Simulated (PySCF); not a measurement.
# C₅H₁₄BP: a tour of settings, part 4 of 4

PySCF 2.14.0. Atoms count from 0.

### Step 6. Spin-spin couplings: revPBE/6-31G

Job settings and geometry (Å):

```
{"job": {"kind": "j", "xc": "revPBE", "basis": "6-31G"}, "charge": 0, "multiplicity": 1}
C     -2.485047     0.506222     0.749440
C     -1.027466     0.216574     0.440208
C     -0.721258    -1.003751    -0.441367
C      0.255835    -0.142008    -1.268707
B      1.834831    -0.407310    -0.989757
P      2.155900    -0.316245     0.907687
C     -0.333791     1.115186    -0.595081
H     -2.584038     1.454941     1.274645
H     -3.063396     0.562379    -0.170527
H     -2.907675    -0.279677     1.373523
H     -0.462302     0.180084     1.382239
H     -0.286661    -1.868579     0.065520
H     -1.593248    -1.334041    -1.004865
H      0.056966    -0.184719    -2.341757
H      2.556097     0.442474    -1.424262
H      2.204860    -1.509897    -1.270566
H      1.961917     0.832767     1.654799
H      1.609820    -1.212742     1.809749
H      3.476699    -0.517371     1.273471
H      0.391472     1.833268    -0.204590
H     -1.048435     1.649388    -1.220271
```

Method: revPBE/6-31G indirect spin-spin coupling, non-relativistic, gas phase.

Log:

```text
coarse grid: 16824 points
cycle   1  E = -564.7827741894  dE =  5.777e-01  |g| = 6.820e-01  |ddm| = 3.951e+00
cycle   2  E = -564.4679671574  dE =  3.148e-01  |g| = 1.185e+00  |ddm| = 3.695e+00
cycle   3  E = -564.9345604237  dE = -4.666e-01  |g| = 1.273e-01  |ddm| = 2.837e+00
cycle   4  E = -564.9378632075  dE = -3.303e-03  |g| = 7.207e-02  |ddm| = 2.580e-01
cycle   5  E = -564.9392040797  dE = -1.341e-03  |g| = 8.589e-03  |ddm| = 8.152e-02
cycle   6  E = -564.9392294537  dE = -2.537e-05  |g| = 2.846e-03  |ddm| = 2.129e-02
cycle   7  E = -564.9392320019  dE = -2.548e-06  |g| = 6.116e-04  |ddm| = 5.645e-03
final grid: 154384 points
cycle   8  E = -564.8512756701  dE = -3.663e-05  |g| = 1.467e-02  |ddm| = 5.023e-02
cycle   9  E = -564.8511987360  dE =  7.693e-05  |g| = 2.172e-02  |ddm| = 5.214e-02
cycle  10  E = -564.8513395666  dE = -1.408e-04  |g| = 1.752e-03  |ddm| = 3.386e-02
cycle  11  E = -564.8513405091  dE = -9.425e-07  |g| = 3.029e-04  |ddm| = 2.913e-03
cycle  12  E = -564.8513405347  dE = -2.558e-08  |g| = 8.318e-05  |ddm| = 5.088e-04
cycle  13  E = -564.8513405366  dE = -1.899e-09  |g| = 1.811e-05  |ddm| = 1.252e-04
cycle  14  E = -564.8513405367  dE = -1.228e-10  |g| = 5.041e-06  |ddm| = 4.910e-05
converged SCF energy = -564.8513405367

Indirect spin-spin couplings (Hz)
  i      j    bonds     total        FC       PSO       DSO        SD
  0 C    1 C    1     43.702    43.874    -0.398     0.225         -
  0 C    2 C    2     -1.424    -1.304    -0.127     0.008         -
  0 C    3 C    3      5.154     5.200     0.008    -0.054         -
  0 C    5 P    5     -0.762    -0.770     0.070    -0.049    -0.013
  0 C    6 C    2     -1.408    -1.284    -0.131     0.008         -
  0 C    7 H    1    136.545   134.707     1.075     0.762         -
  0 C    8 H    1    142.374   140.607     0.972     0.795         -
  0 C    9 H    1    136.717   134.882     1.072     0.763         -
  0 C   10 H    2     -3.275    -3.311     0.103    -0.067         -
  0 C   11 H    3      1.840     1.967     0.100    -0.227         -
  0 C   12 H    3      6.755     6.639    -0.014     0.130         -
  0 C   13 H    4      0.835     0.956     0.107    -0.228         -
  0 C   14 H    5     -0.233    -0.142     0.124    -0.215         -
  0 C   15 H    5     -0.229    -0.138     0.124    -0.215         -
  0 C   16 H    6      0.284     0.274     0.051    -0.042         -
  0 C   17 H    6      0.288     0.281     0.051    -0.044         -
  0 C   18 H    6      0.299     0.478     0.078    -0.257         -
  0 C   19 H    3      1.860     1.986     0.100    -0.227         -
  0 C   20 H    3      6.765     6.649    -0.015     0.130         -
  1 C    2 C    1     39.792    38.892     0.633     0.267         -
  1 C    3 C    2     -4.894    -4.888    -0.090     0.084         -
  1 C    4 B    3      0.574     0.555     0.035    -0.004    -0.012
  1 C    5 P    4     -1.308    -1.352     0.061     0.069    -0.086
  1 C    6 C    1     39.822    38.927     0.627     0.267         -
  1 C    7 H    2     -4.260    -4.283     0.067    -0.043         -
  1 C    8 H    2     -3.726    -3.740     0.043    -0.029         -
  1 C    9 H    2     -4.257    -4.283     0.069    -0.043         -
  1 C   10 H    1    141.541   139.366     0.831     1.343         -
  1 C   11 H    2     -4.171    -4.340     0.214    -0.045         -
  1 C   12 H    2     -3.807    -4.070     0.285    -0.023         -
  1 C   13 H    3      7.325     7.574     0.094    -0.343         -
  1 C   14 H    4     -0.522    -0.442     0.102    -0.182         -
  1 C   15 H    4     -0.512    -0.432     0.101    -0.180         -
  1 C   16 H    5      1.141     1.046    -0.121     0.217         -
  1 C   17 H    5      1.130     1.039    -0.120     0.212         -
  1 C   18 H    5      1.856     2.149     0.028    -0.320         -
  1 C   19 H    2     -4.166    -4.337     0.216    -0.045         -
  1 C   20 H    2     -3.795    -4.058     0.284    -0.022         -
  2 C    3 C    1     37.233    36.204     0.773     0.255         -
  2 C    4 B    2     -3.633    -3.553    -0.078     0.040    -0.043
  2 C    5 P    3      8.922     8.882     0.051     0.042    -0.053
  2 C    6 C    2     -4.339    -4.289    -0.114     0.064         -
  2 C    7 H    3     10.040    10.282     0.143    -0.385         -
  2 C    8 H    3      2.151     2.101    -0.024     0.075         -
  2 C    9 H    3      2.756     2.764    -0.030     0.022         -
  2 C   10 H    2     -3.348    -3.591     0.227     0.016         -
  2 C   11 H    1    143.133   141.246     0.789     1.098         -
  2 C   12 H    1    149.726   147.920     0.734     1.073         -
  2 C   13 H    2     -4.548    -4.713     0.235    -0.071         -
  2 C   14 H    3      7.593     7.730     0.122    -0.260         -
  2 C   15 H    3      2.658     2.596    -0.017     0.079         -
  2 C   16 H    4     -0.238    -0.135     0.028    -0.131         -
  2 C   18 H    4     -0.680    -0.396     0.049    -0.333         -
  2 C   19 H    3      8.415     8.700     0.115    -0.400         -
  2 C   20 H    3      0.916     1.050     0.049    -0.183         -
  3 C    4 B    1     67.359    67.268    -0.544     0.293     0.342
  3 C    5 P    2     -5.283    -4.901    -0.181     0.055    -0.256
  3 C    6 C    1     37.215    36.193     0.767     0.256         -
  3 C    7 H    4     -0.496    -0.355     0.151    -0.292         -
  3 C    8 H    4     -0.436    -0.388     0.030    -0.078         -
  3 C    9 H    4     -0.482    -0.343     0.150    -0.290         -
  3 C   10 H    3      0.824     0.829     0.084    -0.090         -
  3 C   11 H    2     -3.408    -3.696     0.349    -0.061         -
  3 C   12 H    2     -4.189    -4.355     0.229    -0.063         -
  3 C   13 H    1    146.912   145.058     0.709     1.145         -
  3 C   14 H    2     -5.537    -5.659    -0.001     0.123         -
  3 C   15 H    2     -5.544    -5.665     0.000     0.121         -
  3 C   16 H    3      0.250     0.327     0.015    -0.092         -
  3 C   17 H    3      0.215     0.295     0.014    -0.094         -
  3 C   18 H    3      9.172     9.485     0.062    -0.375         -
  3 C   19 H    2     -3.402    -3.691     0.349    -0.060         -
  3 C   20 H    2     -4.187    -4.353     0.228    -0.063         -
  4 B    5 P    1     38.108    41.253    -4.039     0.227     0.667
  4 B    6 C    2     -3.632    -3.552    -0.077     0.041    -0.044
  4 B   10 H    4     -0.361    -0.369    -0.007     0.023    -0.008
  4 B   11 H    3      6.976     6.841    -0.100     0.253    -0.017
  4 B   12 H    3      5.862     6.062     0.154    -0.364     0.010
  4 B   13 H    2      1.119     0.953     0.061    -0.011     0.117
  4 B   14 H    1    132.328   131.535    -0.520     1.103     0.210
  4 B   15 H    1    132.376   131.583    -0.519     1.103     0.210
  4 B   16 H    2     -2.186    -1.709     0.029    -0.518     0.012
  4 B   17 H    2     -2.161    -1.684     0.027    -0.516     0.012
  4 B   18 H    2     -0.745    -0.358    -0.016    -0.378     0.007
  4 B   19 H    3      7.003     6.865    -0.101     0.256    -0.017
  4 B   20 H    3      5.862     6.063     0.154    -0.364     0.009
  5 P    6 C    3      9.346     9.309     0.047     0.044    -0.054
  5 P    7 H    6      0.460     0.465     0.194    -0.155    -0.044
  5 P    8 H    6      1.865     1.908     0.303    -0.313    -0.033
  5 P    9 H    6      0.426     0.432     0.197    -0.159    -0.044
  5 P   11 H    4     -1.136    -1.462     0.133     0.345    -0.152
  5 P   12 H    4     -1.468    -1.424     0.432    -0.438    -0.039
  5 P   13 H    3     48.212    47.964     0.623    -0.489     0.114
  5 P   14 H    2     -3.558    -3.909    -0.063     0.032     0.383
  5 P   15 H    2     -3.280    -3.633    -0.062     0.032     0.383
  5 P   16 H    1    296.953   293.450     2.419     0.617     0.466
  5 P   17 H    1    296.757   293.253     2.417     0.615     0.471
  5 P   18 H    1    281.890   278.774     2.184     0.543     0.390
  5 P   19 H    4     -1.180    -1.508     0.129     0.355    -0.156
  5 P   20 H    4     -1.403    -1.357     0.431    -0.437    -0.039
  6 C    7 H    3      2.505     2.519    -0.028     0.014         -
  6 C    8 H    3      2.382     2.327    -0.029     0.084         -
  6 C    9 H    3     10.078    10.320     0.142    -0.385         -
  6 C   10 H    2     -3.334    -3.578     0.229     0.015         -
  6 C   11 H    3      8.400     8.685     0.115    -0.400         -
  6 C   12 H    3      0.916     1.051     0.048    -0.183         -
  6 C   13 H    2     -4.546    -4.710     0.235    -0.072         -
  6 C   14 H    3      2.627     2.565    -0.017     0.079         -
  6 C   15 H    3      7.580     7.717     0.122    -0.259         -
  6 C   17 H    4     -0.235    -0.129     0.027    -0.133         -
  6 C   18 H    4     -0.644    -0.360     0.047    -0.332         -
  6 C   19 H    1    143.052   141.162     0.789     1.101         -
  6 C   20 H    1    149.741   147.936     0.732     1.073         -
  7 H    8 H    2    -17.801   -16.439     0.957    -2.319         -
  7 H    9 H    2    -18.000   -16.648     1.067    -2.420         -
  7 H   10 H    3      3.501     3.592    -0.048    -0.043         -
  7 H   11 H    4     -0.933    -0.079     0.640    -1.494         -
  7 H   12 H    4     -0.999    -0.133     0.581    -1.448         -
  7 H   13 H    5     -0.708    -0.082     0.534    -1.160         -
  7 H   14 H    6     -0.178     0.176     0.324    -0.678         -
  7 H   15 H    6     -0.386     0.099     0.422    -0.908         -
  7 H   16 H    7      0.180    -0.013    -0.015     0.208         -
  7 H   18 H    7     -0.656    -0.032     0.212    -0.837         -
  7 H   19 H    4     -0.320    -0.229    -0.030    -0.061         -
  7 H   20 H    4     -0.277    -0.348    -0.209     0.279         -
  8 H    9 H    2    -17.761   -16.398     0.960    -2.323         -
  8 H   10 H    3     10.585    12.152     0.958    -2.526         -
  8 H   11 H    4     -0.941    -0.228     0.488    -1.201         -
  8 H   12 H    4      0.399    -0.389    -0.735     1.522         -
  8 H   13 H    5     -0.187    -0.134     0.033    -0.085         -
  8 H   14 H    6     -0.322     0.044     0.369    -0.734         -
  8 H   15 H    6     -0.323     0.046     0.372    -0.741         -
  8 H   16 H    7     -0.225     0.114     0.337    -0.676         -
  8 H   17 H    7     -0.232     0.116     0.340    -0.688         -
  8 H   18 H    7     -0.289     0.440     0.328    -1.056         -
  8 H   19 H    4     -0.928    -0.229     0.477    -1.176         -
  8 H   20 H    4      0.419    -0.404    -0.761     1.584         -
  9 H   10 H    3      3.202     3.319    -0.027    -0.090         -
  9 H   11 H    4     -0.312    -0.226    -0.035    -0.051         -
  9 H   12 H    4     -0.243    -0.344    -0.234     0.335         -
  9 H   13 H    5     -0.702    -0.083     0.527    -1.146         -
  9 H   14 H    6     -0.380     0.106     0.424    -0.910         -
  9 H   15 H    6     -0.174     0.177     0.323    -0.674         -
  9 H   16 H    7     -0.154    -0.027     0.167    -0.294         -
  9 H   17 H    7      0.163    -0.015    -0.008     0.185         -
  9 H   18 H    7     -0.663    -0.035     0.216    -0.844         -
  9 H   19 H    4     -0.946    -0.085     0.646    -1.507         -
  9 H   20 H    4     -0.998    -0.138     0.577    -1.437         -
 10 H   11 H    3      8.918     8.530    -0.286     0.675         -
 10 H   12 H    3      7.057     8.375     0.877    -2.195         -
 10 H   13 H    4     -2.591    -1.436     0.910    -2.064         -
 10 H   14 H    5     -0.216     0.191     0.247    -0.653         -
 10 H   15 H    5     -0.216     0.183     0.242    -0.641         -
 10 H   16 H    6      1.621     0.124    -0.894     2.391         -
 10 H   17 H    6      1.630     0.147    -0.889     2.372         -
 10 H   18 H    6     -0.363     0.914    -0.019    -1.258         -
 10 H   19 H    3      8.891     8.507    -0.282     0.666         -
 10 H   20 H    3      7.031     8.349     0.878    -2.196         -
 11 H   12 H    2    -15.931   -15.019     0.838    -1.750         -
 11 H   13 H    3      2.107     3.092     0.677    -1.662         -
 11 H   14 H    4     -0.605    -0.013     0.451    -1.042         -
 11 H   15 H    4      0.356    -0.252    -0.455     1.064         -
 11 H   16 H    5     -0.251     0.421     0.038    -0.711         -
 11 H   17 H    5      1.323    -0.036    -0.763     2.123         -
 11 H   18 H    5     -0.802     0.153     0.028    -0.982         -
 11 H   19 H    4      1.241     2.132     0.668    -1.558         -
 11 H   20 H    4     -2.121    -0.875     0.871    -2.118         -
 12 H   13 H    3     10.110     9.887    -0.251     0.474         -
 12 H   15 H    4     -0.630    -0.274     0.266    -0.622         -
 12 H   16 H    5     -0.464     0.338     0.484    -1.286         -
 12 H   17 H    5     -0.503    -0.117     0.338    -0.724         -
 12 H   18 H    5     -1.046    -0.024     0.408    -1.429         -
 12 H   19 H    4     -2.117    -0.872     0.871    -2.116         -
 12 H   20 H    4     -0.551    -0.397     0.002    -0.156         -
 13 H   14 H    3      3.171     3.207     0.063    -0.099         -
 13 H   15 H    3      3.072     3.117     0.070    -0.115         -
 13 H   16 H    4     -1.453    -0.572     0.490    -1.370         -
 13 H   17 H    4     -1.448    -0.564     0.489    -1.373         -
 13 H   18 H    4      1.215     2.240     0.442    -1.467         -
 13 H   19 H    3      2.104     3.087     0.677    -1.660         -
 13 H   20 H    3     10.107     9.887    -0.248     0.468         -
 14 H   15 H    2    -16.456   -16.090     0.434    -0.800         -
 14 H   16 H    3      1.624     2.224     0.005    -0.606         -
 14 H   17 H    3     26.745    28.793     0.355    -2.403         -
 14 H   18 H    3      2.982     3.340    -0.037    -0.321         -
 14 H   19 H    4      0.354    -0.255    -0.455     1.064         -
 14 H   20 H    4     -0.631    -0.278     0.264    -0.617         -
 15 H   16 H    3     26.722    28.773     0.354    -2.405         -
 15 H   17 H    3      1.856     2.439     0.000    -0.583         -
 15 H   18 H    3      2.714     3.083    -0.033    -0.336         -
 15 H   19 H    4     -0.596    -0.004     0.450    -1.042         -
 16 H   17 H    2    -13.897   -12.802     0.106    -1.200         -
 16 H   18 H    2    -16.854   -15.791     0.147    -1.211         -
 16 H   19 H    5      1.331    -0.065    -0.780     2.176         -
 16 H   20 H    5     -0.499    -0.120     0.337    -0.716         -
 17 H   18 H    2    -16.964   -15.909     0.147    -1.202         -
 17 H   19 H    5     -0.258     0.431     0.036    -0.725         -
 17 H   20 H    5     -0.465     0.344     0.483    -1.292         -
 18 H   19 H    5     -0.813     0.138     0.022    -0.973         -
 18 H   20 H    5     -1.058    -0.037     0.406    -1.427         -
 19 H   20 H    2    -15.935   -15.028     0.835    -1.743         -
```

Run time: 24 s. Hardware: 1 thread of Arm Neoverse V1, shared host; peak memory 0.49 GiB.

This basis has no tight s functions, so the Fermi-contact terms are rough.

Key values: J(P5,H16) 291.9 Hz, J(C2,H12) 149.7 Hz, J(C3,H13) 146.9 Hz (means over like pairs).

### Step 7. Side by side: spin-spin couplings

Couplings (Hz), each a mean over the pairs like the one named, with basis size and wall time:

```tsv
run	P5–H16	C2–H12	C3–H13	C2–H11	C1–H10	C0–H7	B4–H14	functions	time
HCTH407/3-21G	189.9	98.9	97.6	95.4	93.7	92.5	84.1	95	19 s
BLYP/IGLO-II	282.6	129.4	127.9	127.3	120.7	122.0	105.9	251	60 s
revPBE/6-31G	291.9	149.7	146.9	143.1	141.5	138.5	132.4	95	24 s
```

### Step 8. What came out

The summary covers parts 1 to 4.

| quantity | value |
| --- | --- |
| 13C shifts against TMS (PBE0/pcSseg-1, means over atoms taken as alike) | 35.6, 30.5, 24.8, 13.4 ppm |
| 1H shifts against TMS (PBE0/pcSseg-1, means over atoms taken as alike) | 3.70, 1.95, 1.90, 1.64, 1.53, 1.52, 1.11 ppm |
| 11B shifts against BF3·OEt2 (PBE0/pcSseg-1) | -36.5 ppm |
| 31P shifts against H3PO4 (PBE0/pcSseg-1) | -177.9 ppm |
| surface potential, least and greatest | -1.10 V and 1.37 V |
| lowest singlet (PBE0/def2-SVPD) | 6.45 eV (192 nm), f = 0.016 |
| brightest single state of those computed | state 6, 7.12 eV, f = 0.022 |
| lowest triplet | 6.26 eV |
| largest coupling of the table (HCTH407/3-21G) | 1J(P,H) P5–H16, 189.9 Hz |
| range of J(P5,H16), mean over like pairs | 189.9 to 291.9 Hz |

Single values in the summary come from the first run of each kind that ended normally (PBE0/pcSseg-1; PBE0/def2-SVPD; HCTH407/3-21G), which need not be the best level. At PBE0/pcSseg-1: The widest tensor belongs to P5: span 73 ppm, with a paramagnetic part of -471 ppm. The lowest singlet, at 6.45 eV, is HOMO→LUMO 0.89, HOMO→LUMO+1 0.09 and is weak; of the 6 states computed, the strongest absorption comes from state 6 at 7.12 eV (the last computed, so partners may be missing). The lowest triplet lies 0.19 eV below the lowest singlet (triplets in Tamm-Dancoff, singlets in full TDDFT). Of the pairs tabulated at HCTH407/3-21G, P5–H16 (mean over like pairs) couples most strongly (189.9 Hz; Fermi contact 185.9 Hz). Couplings across rotatable bonds belong to this one conformer; where others are populated, the observed values are averages. The coupling P5–H16, as a mean over pairs of its kind, runs from 189.9 Hz (HCTH407/3-21G) to 291.9 Hz (revPBE/6-31G). Couplings from bases without tight functions are rough.
